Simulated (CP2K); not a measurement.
**MNDO run of GeH4S3 (SMILES [SH][GeH]([SH])[SH])**

What is the vertical electron affinity of GeH4S3 at MNDO? 

The calculation is run with CP2K 2026.2.

2 further runs of the same task are left out: 1 that didn't finish, 1 set aside as unsound or not needed.

**1. The molecule**

GeH4S3: 8 atoms, total charge 0, spin state singlet. SMILES: `[SH][GeH]([SH])[SH]`. Geometry: a GFN2-xTB relaxation, a rough one for these elements and not checked as a minimum. This is one conformer, not always the lowest.

Bond lengths: S1–Ge2 2.218 Å, Ge2–S3 2.237 Å, Ge2–S4 2.252 Å, S1–H5 1.328 Å, Ge2–H6 1.546 Å, S3–H7 1.329 Å, S4–H8 1.324 Å. Angles: S1–Ge2–S3 109.3°, S1–Ge2–S4 108.5°, S3–Ge2–S4 113.0°, S1–Ge2–H6 110.6°, S3–Ge2–H6 107.3°, S4–Ge2–H6 108.1°, Ge2–S1–H5 93.8°, Ge2–S3–H7 94.2°, Ge2–S4–H8 94.6°.

**2. Energy and gradient at MNDO**

mol.inp

```
&GLOBAL
  PROJECT_NAME mol
  RUN_TYPE ENERGY_FORCE
  PRINT_LEVEL MEDIUM
&END GLOBAL

&FORCE_EVAL
  METHOD QS
  &DFT
    CHARGE 0
    MULTIPLICITY 1
    ! Quickstep
    &QS
      METHOD MNDO
      EPS_DEFAULT 1.0E-10
      &SE
        &COULOMB
          CUTOFF [angstrom] 50
          RC_RANGE [angstrom] 0
        &END COULOMB
        &EXCHANGE
          CUTOFF [angstrom] 50
          RC_RANGE [angstrom] 0
        &END EXCHANGE
      &END SE
    &END QS
    ! cluster boundary conditions
    &POISSON
      PERIODIC NONE
      POISSON_SOLVER ANALYTIC
    &END POISSON
    ! self-consistent field
    &SCF
      SCF_GUESS ATOMIC
      EPS_SCF 1.0E-07
      MAX_SCF 80
      ADDED_MOS 4
      &DIAGONALIZATION
        ALGORITHM STANDARD
      &END DIAGONALIZATION
      &MIXING
        METHOD DIRECT_P_MIXING
        ALPHA 0.4
      &END MIXING
    &END SCF
    ! extra output
    &PRINT
      &MOMENTS
        PERIODIC F
        REFERENCE COM
        MAX_MOMENT 1
      &END MOMENTS
      &MO ON
        ENERGIES T
        OCCUPATION_NUMBERS T
        NDIGITS 6
        &EACH
          QS_SCF 0
        &END EACH
        ADD_LAST NUMERIC
      &END MO
      &HIRSHFELD OFF
      &END HIRSHFELD
    &END PRINT
  &END DFT
  &SUBSYS
    &CELL
      ABC [angstrom] 16.5 16.1 14.8
      PERIODIC NONE
    &END CELL
    &COORD
      UNIT bohr
      S     -1.4239086     3.5442947    -2.4598754
      Ge     0.0722442     0.6239876     0.1486837
      S      3.9268698    -0.5506284    -1.1309444
      S     -2.6899495    -2.6100141     0.2877675
      H     -3.8184373     2.8989911    -2.0765067
      H      0.3471805     1.7021330     2.8493102
      H      4.6317754    -1.3732262     1.1352152
      H     -1.0457744    -4.2355376     1.2463689
    &END COORD
    &TOPOLOGY
      &CENTER_COORDINATES
      &END CENTER_COORDINATES
    &END TOPOLOGY
  &END SUBSYS
  &PRINT
    &FORCES ON
    &END FORCES
  &END PRINT
&END FORCE_EVAL
```

On the command line:

```bash
$ OMP_NUM_THREADS=1 cp2k.psmp -i mol.inp -o mol.out
```

The log of the run:

```text
CP2K| version string:                                       CP2K version 2026.2
[...]
 GLOBAL| Method name                                                        CP2K
[...]
 GLOBAL| Run type                                                   ENERGY_FORCE
[...]
                             - Atoms:                                          8
[...]
                             - Spherical basis functions:                     20
[...]
 Number of electrons:                                                         26
[...]
     1 P_Mix/Diag. 0.40E+00    0.0     0.85201885       -26.7005947291 -2.67E+01
[...]
    25 DIIS/Diag.  0.51E-07    0.0     0.00000005       -30.2172581340 -6.39E-14
  *** SCF run converged in    25 steps ***
  Core-core repulsion energy [eV]:                           1288.67005004641078
  Core Hamiltonian energy [eV]:                             -1342.70266140801800
  Two-electron integral energy [eV]:                        -1536.44159763225139
  Electronic energy [eV]:                                   -2110.92346022414358
  Total energy [eV]:                                         -822.25341017773303
  Atomic reference energy [eV]:                               823.46785942230781
  Heat of formation [kcal/mol]:                                28.00586711282952
[...]
 SE_DIPOLE| Moment [Debye]         -0.14641979       0.76054507      -2.93851788
 SE_DIPOLE| Derivative [a.u.]       0.00000000       0.00000000       0.00000000
 ENERGY| Total FORCE_EVAL ( QS ) energy [hartree]            -30.217258134029823
 FORCES| Atomic forces [hartree/bohr]
 FORCES|   Atom     x               y               z               |f|
 FORCES|      1 -1.78579842E-02 -1.55918106E-02  1.12313600E-02   2.62327202E-02
 FORCES|      2  1.86999247E-03  7.69579360E-03  6.07397701E-03   9.98074685E-03
 FORCES|      3 -9.14819167E-03 -5.11686208E-03  2.56655145E-02   2.77234616E-02
 FORCES|      4  2.80893228E-02 -3.82020438E-04  6.88230588E-03   2.89226922E-02
 FORCES|      5  1.38038650E-02  1.11793102E-02 -8.43302857E-03   1.96631543E-02
 FORCES|      6 -1.93360531E-03 -6.91916856E-03 -1.57733363E-02   1.73323934E-02
 FORCES|      7  2.02317316E-03  4.55294890E-03 -1.94629468E-02   2.00905170E-02
 FORCES|      8 -1.68465722E-02  4.58180897E-03 -6.18384573E-03   1.85213368E-02
 FORCES| Sum     1.04083409E-16  2.08166817E-16 -6.93889390E-18
 FORCES| Total atomic force                                       2.32840993E-16
[...]
```

It took 1.2 s on 1 thread of AMD EPYC 7R43 (Zen 3), shared host; peak memory 0.18 GiB.

**3. The doublet anion**

run.inp

```
&GLOBAL
  PROJECT run
  RUN_TYPE ENERGY_FORCE
  PRINT_LEVEL MEDIUM
&END

&FORCE_EVAL
  METHOD QS
  &DFT
    CHARGE -1
    MULTIPLICITY 2
    UNRESTRICTED_KOHN_SHAM T
    &QS
      METHOD MNDO
      EPS_DEFAULT 1.0E-10
      &SE
        &COULOMB
          CUTOFF [angstrom] 50
          RC_RANGE [angstrom] 0
        &END
        &EXCHANGE
          CUTOFF [angstrom] 50
          RC_RANGE [angstrom] 0
        &END
      &END
    &END
    &POISSON
      PERIODIC NONE
      POISSON_SOLVER ANALYTIC
    &END
    # self-consistent field
    &SCF
      SCF_GUESS ATOMIC
      EPS_SCF 1.0E-07
      MAX_SCF 30
      &OT
        MINIMIZER DIIS
        PRECONDITIONER FULL_ALL
      &END
      &OUTER_SCF
        EPS_SCF 1.0E-07
        MAX_SCF 10
      &END
    &END
    &PRINT
      &MOMENTS
        PERIODIC F
        REFERENCE COM
        MAX_MOMENT 1
      &END
      &MO_CUBES
        NLUMO 5
        NHOMO -1
        WRITE_CUBE F
      &END
      &HIRSHFELD OFF
      &END
    &END
  &END
  &SUBSYS
    &CELL
      ABC 16.5 16.1 14.8
      PERIODIC NONE
    &END
    &COORD
      UNIT bohr
      S     -1.4239086     3.5442947    -2.4598754
      Ge     0.0722442     0.6239876     0.1486837
      S      3.9268698    -0.5506284    -1.1309444
      S     -2.6899495    -2.6100141     0.2877675
      H     -3.8184373     2.8989911    -2.0765067
      H      0.3471805     1.7021330     2.8493102
      H      4.6317754    -1.3732262     1.1352152
      H     -1.0457744    -4.2355376     1.2463689
    &END
    &TOPOLOGY
      &CENTER_COORDINATES
      &END
    &END
  &END
  &PRINT
    &FORCES ON
    &END
  &END
&END
```

On the command line:

```bash
$ OMP_NUM_THREADS=1 cp2k.psmp -i run.inp > run.out 2>&1
```

The log of the run:

```text
CP2K| version string:                                       CP2K version 2026.2
[...]
 GLOBAL| Method name                                                        CP2K
[...]
 GLOBAL| Run type                                                   ENERGY_FORCE
[...]
                             - Atoms:                                          8
[...]
                             - Spherical basis functions:                     20
[...]
 Number of electrons:                                                         14
[...]
     1 OT DIIS     0.15E+00    0.0     0.18540057       -27.4158022002 -2.74E+01
[...]
     5 OT DIIS     0.15E+00    0.0     0.00000007       -30.2746413181 -2.27E-11
  *** SCF run converged in     5 steps ***
  Core-core repulsion energy [eV]:                           1288.67005004641078
  Core Hamiltonian energy [eV]:                             -1385.77754328211427
  Two-electron integral energy [eV]:                        -1453.41478558153540
  Electronic energy [eV]:                                   -2112.48493607288174
  Total energy [eV]:                                         -823.81488602647119
  Atomic reference energy [eV]:                               823.46785942230781
  Heat of formation [kcal/mol]:                                -8.00262423829825
[...]
 SE_DIPOLE| Moment [Debye]         -0.20006017      -0.98176608      -3.12769398
 SE_DIPOLE| Derivative [a.u.]       0.00000000       0.00000000       0.00000000
 *** WARNING in qs_scf_post_se.F:140 :: Printing of MO cube files not ***
 *** implemented for Semi-Empirical method.                           ***
 ENERGY| Total FORCE_EVAL ( QS ) energy [hartree]            -30.274641318109637
 FORCES| Atomic forces [hartree/bohr]
 FORCES|   Atom     x               y               z               |f|
 FORCES|      1 -2.17346823E-02 -3.66887135E-03  1.18535398E-02   2.50272539E-02
 FORCES|      2  2.85021400E-03 -5.56529325E-04 -2.87120636E-03   4.08378142E-03
 FORCES|      3  6.10446153E-03 -2.43760739E-03  2.71669265E-02   2.79508188E-02
 FORCES|      4  1.28084990E-02 -1.11128842E-02  1.44597019E-02   2.22853500E-02
 FORCES|      5  1.54028713E-02  1.03640107E-02 -8.72093155E-03   2.05113581E-02
 FORCES|      6 -1.29945413E-03 -2.30753761E-03 -1.56014597E-02   1.58246282E-02
 FORCES|      7  2.11853709E-03  3.76022145E-03 -1.91875355E-02   1.96669516E-02
 FORCES|      8 -1.62504466E-02  5.95919771E-03 -7.09903508E-03   1.87078954E-02
 FORCES| Sum     3.88578059E-16  2.63677968E-16  3.60822483E-16
 FORCES| Total atomic force                                       5.92209290E-16
[...]
```

It took 2.8 s on 1 thread of AMD EPYC 7R43 (Zen 3), shared host; peak memory 0.18 GiB.

**4. Summary of results**

At MNDO:

```
                                                 quantity          value
                             singlet GeH4S3: total energy   -30.21726 Eh
                            singlet GeH4S3: dipole moment         3.04 D
                              singlet GeH4S3: HOMO energy      -10.41 eV
                              singlet GeH4S3: LUMO energy       -1.05 eV
                            singlet GeH4S3: HOMO–LUMO gap        9.36 eV
singlet GeH4S3: heat of formation at this unrelaxed shape  28.0 kcal/mol
                 singlet GeH4S3: largest force on an atom     1.487 eV/Å
                              doublet anion: total energy   -30.27464 Eh
 doublet anion: heat of formation at this unrelaxed shape  -8.0 kcal/mol
                  doublet anion: largest force on an atom     1.437 eV/Å
        vertical electron affinity (to the doublet anion)       1.561 eV
```

What this shows: At fixed nuclei the extra electron is bound by 1.56 eV (151 kJ/mol). The largest force (singlet GeH4S3) is 1.49 eV/Å: the shape isn't a stationary point for this species at this level. A minimal valence basis can't be trusted even for the sign of an electron affinity.
